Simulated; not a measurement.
# BGeHCl (quartet): wave-function methods side by side at distance B2–Ge3 = 4.484 Å, cc-pVDZ

The task here is to estimate one member of a computed series from the others.

Method: cc-pVDZ, core rule «outside noble gas», up to 20 orbitals frozen; program: unnamed code, Gaussian basis.

Plan: UHF; CCSD(T) on ROHF; CCSD(T) on UHF; BCCD(T) on ROHF; CISD; CCSDT(Q) on ROHF; CCSDT(Q) on UHF; CASSCF and MRCISD+Q, 5 electrons in 5 orbitals; CASSCF and NEVPT2, 5 electrons in 5 orbitals.

23 further runs of the same task are left out: 1 for a mislabelled method, 18 that didn't finish, 4 set aside as unsound or not needed.

## What is computed

The geometry derives from a PBE0/def2-TZVP stationary point (not a proven minimum). One bond is set to the value named and the two fragments are kept rigid. No spin-orbit coupling is included. The filled d shell of Ge may be among the frozen orbitals whatever the setting's name suggests; the logs give the count.

4 atoms, charge 0, spin multiplicity 4.

Atoms are counted from 1 here; the program's logs count them from 0.

Bond lengths: Cl1–B2 1.724 Å, Ge3–H4 1.547 Å.

As a file:

```xyz
4

Cl    0.0000    0.5574    3.5319
B     0.0000    1.4508    2.0570
Ge    0.0000   -0.4923   -1.9841
H     0.0000    0.3105   -3.3065
```

The first run:

in.yaml

```yaml
crystal:
  periodic: [false, false, false]
  atoms:
    - {symbol: Cl, position_ang: [0.000000, 0.557432, 3.531915]}
    - {symbol: B, position_ang: [0.000000, 1.450828, 2.057033]}
    - {symbol: Ge, position_ang: [0.000000, -0.492297, -1.984070]}
    - {symbol: H, position_ang: [0.000000, 0.310456, -3.306454]}
basis:
  gaussian: {orbitals: cc-pVDZ}
magnetization: {spin_polarized: true, initial_magnetization: 3}
hamiltonian: {xc: hf}
output: {orbitals: {seedname: orbitals}}
```

Launch:

```
$ dft run in.yaml --threads 1 --pin off --events-out ev --progress --plain --max-ram 2393MiB
```

Steps of the session up to this table: UHF; CCSD(T) on ROHF; CCSD(T) on UHF; BCCD(T) on ROHF; CISD; CCSDT(Q) on ROHF; CCSDT(Q) on UHF; CASSCF and MRCISD+Q, 5 electrons in 5 orbitals; CASSCF and NEVPT2, 5 electrons in 5 orbitals.

One of the session's tables, all rows but one given; the rest of the session is left out.

```
   method  from RCCSDT(Q) (meV)
     ROHF               +8170.2
      UHF               +8080.3
     RMP2               +1486.1
     UMP2                     ?
     CISD               +1133.5
    RCCSD                +275.2
    UCCSD                +253.1
 RCCSD(T)                 +46.0
 UCCSD(T)                 +25.5
  BCCD(T)                 +43.0
   RCCSDT                 +13.1
RCCSDT(Q)                     0
```

**Question.** Estimate the row for UMP2.

The run gave: from RCCSDT(Q) (meV): +1463.4. In the column «from RCCSDT(Q) (meV)» it lies between CISD (+1133.5) and RMP2 (+1486.1).

Among the levels timed on like hardware and quicker than the yardstick, those that no quicker one beats, quickest first: UHF (9.5 s, +8080.3 meV); BCCD(T) (37 s, +43.0 meV); UCCSD(T) (74 s, +25.5 meV).

Not comparable, so not listed: CCSDT(Q) on UHF (they don't share determinant, frozen orbitals or solution with the rows shown, or repeat one).

Caveats from the session: Left out of the table: CASSCF pair, NEVPT2 pair, MRCISD pair, MRCISD+Q pair (the active space lost an orbital or holds another state than full CI finds). Warnings: spin contamination; coupled cluster took another determinant than the lowest. Restricted and unrestricted rows rest on different reference determinants; where their highest levels disagree by more than a few hundredths of an eV, they describe different states and don't form one ladder. Warnings in the runs' records: passed over end.

Cost: 9 timed runs behind this (inputs of 4 atoms) needed 9.5 s to 3.4 min of wall time each (median 52 s), on one thread of Arm Neoverse V1. Among them: BCCD(T)/cc-pVDZ, 37 s; CCSD(T)/cc-pVDZ (2 runs), 41 to 74 s each; CCSDT(Q)/cc-pVDZ (2 runs), 2.9 to 3.4 min each. The times give a sense of scale, and aren't a controlled comparison. The hosts were shared, and the program was a development build.
